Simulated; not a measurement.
# MgTi: one candidate of a structure search

Aim: relax a trial structure of MgTi and see where it ends.

Computed with an electronic-structure code (DFT PBE, scalar-relativistic, plane waves, PAW, unless a step's input says otherwise).

### Step 1. The system as given

The structure is tetragonal, space group P4/mmm (No. 123). Conventional cell: a = 3.963 Å, b = 3.963 Å, c = 2.802 Å, α = 90.00°, β = 90.00°, γ = 90.00°. Mg (site symmetry 4/mmm) is surrounded by 4 Ti at 2.80 Å and 2 Mg at 2.80 Å. Ti (site symmetry 4/mmm) has 4 Mg at 2.80 Å and 2 Ti at 2.80 Å as nearest neighbours.

Structure file:

```cif
data_structure
_symmetry_space_group_name_H-M 'P 1'
_symmetry_Int_Tables_number 1
_cell_length_a 3.9631
_cell_length_b 3.9631
_cell_length_c 2.8023
_cell_angle_alpha 90.000
_cell_angle_beta 90.000
_cell_angle_gamma 90.000
_cell_volume 44.01
loop_
_atom_site_label
_atom_site_type_symbol
_atom_site_fract_x
_atom_site_fract_y
_atom_site_fract_z
_atom_site_occupancy
Mg1 Mg 0.00000 0.00000 0.00000 1
Ti1 Ti 0.50000 0.50000 0.00000 1
```

The cell is invented: ordered superstructure of sc (P4/mmm, No. 123). Lengths come from tabulated atomic sizes and are only a guess.

### Step 2. A first look at the guess

The input, input.yaml:

```yaml
crystal:
  lattice:
    - [3.96305066, 0.0, 0.0]
    - [0.0, 3.96305066, 0.0]
    - [0.0, 0.0, 2.8023]
  atoms:
    - { symbol: Mg, position: [0.0, 0.0, 0.0] }
    - { symbol: Ti, position: [0.5, 0.5, 0.0] }
basis:
  ecutwfc: 420
kpoints:
  mp_grid: { grid: [4, 4, 6] }
hamiltonian:
  xc: pbe
scf:
  occupations: { method: gaussian, width: 0.1 }
  lower_state_search: "off"
output:
  forces: true
  stress: true
  eigenvalues: true
```

The run is started by

```bash
dft run input.yaml --threads 1 --pin off --max-ram 2560MiB --backend cpu --events-out ev --progress --plain --runs-dir out
```

Log (excerpt; [...] marks lines left out):

```text
Warning: RAYON_NUM_THREADS=1 ignored (pool sized by the plan → 1); use --threads N
[...]
Pseudopotentials: kind: paw
Pseudopotential: Mg, paw, valence charge 10, recommended cutoff 420 eV (normal), Mg.paw
Pseudopotential: Ti, paw, valence charge 12, recommended cutoff 420 eV (normal), Ti.paw
Functional definition: PBE
[...]
Crystal: 2 atoms, lattice volume = 44.012 Å³
Basis set: ecut = 420 eV, 865 PW (Γ), exchange–correlation on 54×54×40 points (8 copies of the dense FFT grid, shifted against one another)
Bands: 15, of which v1, the nominal top of the filled ones, is band 11 counted from 1 (10 counted from 0)
Symmetry: 16 space group operations
Space group: P4/mmm (ITA 123), of the structure as read, at distance tolerance 3.5e-5 Å
k-points: 24 of 96
[...]
SCF iter   1: F=—  HF=-4421.729829 eV  |F-HF|=—  |Δ(HF+E_count)|=         —  Δρ=3.65e-3  dr2=2.19e-3  ethr=1.77e-3  ⟨swp⟩=5.1  Hψ=1656  notcnv=0
[...]
SCF iter   7: F=-4421.729461 eV  HF=-4421.729461 eV  |F-HF|=8.71e-9  |Δ(HF+E_count)|=   1.46e-8  Δρ=5.14e-6  dr2=1.71e-8  ethr=4.55e-10  ⟨swp⟩=4.1  Hψ=1135  notcnv=0
[...]
SCF converged after 7 iterations
Free energy (F): -4421.729461 eV
[...]
E sigma→0 (E₀):  -4421.722540 eV
Entropy (-TS):   -0.013842 eV (-6.921 meV/atom)
Fermi energy:    7.783712 eV
[...]
--- Forces (eV/Å), atoms counted from 1 ---
  atom   1  Mg     0.00000000    -0.00000000    -0.00000000
  atom   2  Ti    -0.00000000    -0.00000000    -0.00000000
[...]
--- Stress (GPa, compression-positive) ---
        2.020865       0.000000       0.000000
        0.000000       2.020865       0.000000
        0.000000       0.000000      -8.125833
  P = ⅓ Tr σ = -1.3614 GPa (-13.614 kbar)
--- Band table (eV; the first three rows and the last of 24) ---
  k-point 0: bands = ["-67.6754", "-49.1707", "-34.4255", "-34.4255", "-34.4083", "-25.5055", "-25.5055", "-25.0495", "1.6526", "6.9369", "6.9760", "8.3699", "10.1791", "10.1791", "10.6450"]
[...]
```

Wall time 1.2 s (1 thread of Arm Neoverse V1, shared host); peak memory 0.28 GiB.

Read-out: pressure -1.4 GPa, largest force 0.00 eV/Å, gap on this mesh none (metal). The coarse relaxation is skipped.

### Step 3. Spin check on a coarse mesh

input.yaml, as its differences from that of step 2:

```diff
@@ -7,3 +7,3 @@
     - { symbol: Mg, position: [0.0, 0.0, 0.0] }
-    - { symbol: Ti, position: [0.5, 0.5, 0.0] }
+    - { symbol: Ti, position: [0.5, 0.5, 0.0], spin: 1.0 }
 basis:
@@ -21 +21,4 @@
   eigenvalues: true
+  populations: true
+magnetization:
+  spin_polarized: true
```

The run is started by

```bash
dft run input.yaml --threads 1 --pin off --max-ram 2560MiB --backend cpu --events-out ev --progress --plain --runs-dir out
```

Log (excerpt; [...] marks lines left out):

```text
[...]
SCF converged after 18 iterations
Magnetization: 0.9283 μB (11.4642 up, 10.5358 down)
Absolute magnetization: 0.9624 μB (∫|ρ↑−ρ↓|, with the PAW one-centre terms)
Spin contamination: 0.0083 ħ² per cell (⟨S²⟩ above its minimum at these occupations)
Per-site moments (μB) at R_I (Å): [(0.030839517603629744, 1.1559487482971271), (0.727133913293247, 1.1559487482971271)]
Free energy (F): -4421.736885 eV
[...]
E sigma→0 (E₀):  -4421.732031 eV
Entropy (-TS):   -0.009707 eV (-4.854 meV/atom)
Fermi energy:    7.839010 eV
[...]
--- Forces (eV/Å), atoms counted from 1 ---
  atom   1  Mg     0.00000000     0.00000000     0.00000000
  atom   2  Ti    -0.00000000    -0.00000000    -0.00000000
[...]
--- Stress (GPa, compression-positive) ---
        2.128772       0.000000       0.000000
        0.000000       2.128772       0.000000
        0.000000       0.000000      -7.703147
  P = ⅓ Tr σ = -1.1485 GPa (-11.485 kbar)
--- Band table (eV; the first three rows and the last of 48) ---
  k-point 0 ↑: bands = ["-67.6591", "-49.4803", "-34.4112", "-34.4112", "-34.3882", "-25.7699", "-25.7699", "-25.4645", "1.5755", "6.4570", "6.8845", "7.9605", "9.8828", "9.8828", "10.5336", "10.5336"]
[...]
--- Löwdin populations: 2 sites ---
  site symbol       q [e]    m [muB]
     0     Mg      9.1184    -0.0147
     1     Ti     12.2794     0.9467
  spilling = 0.027371 (of n_electrons = 22.000000)
```

It took 4.8 s on 1 thread of Arm Neoverse V1, shared host; peak memory 0.29 GiB.

Site by site:

| atom | moment in the atom's sphere (μB) | Löwdin electrons |
| --- | --- | --- |
| Mg1 | 0.03 | 9.12 |
| Ti2 | 0.73 | 12.28 |

The Löwdin counts miss 0.60 of the 22 electrons, which the atomic orbitals do not span, so they are no charges.

The same cell is solved with trial moments on Ti. The largest site moment that stays is 0.73 μB and the cell's total 0.93 μB. The workflow keeps spin only above 0.25 μB on a site, so spin is kept from here on.

(Part 1 of 2 ends here.)
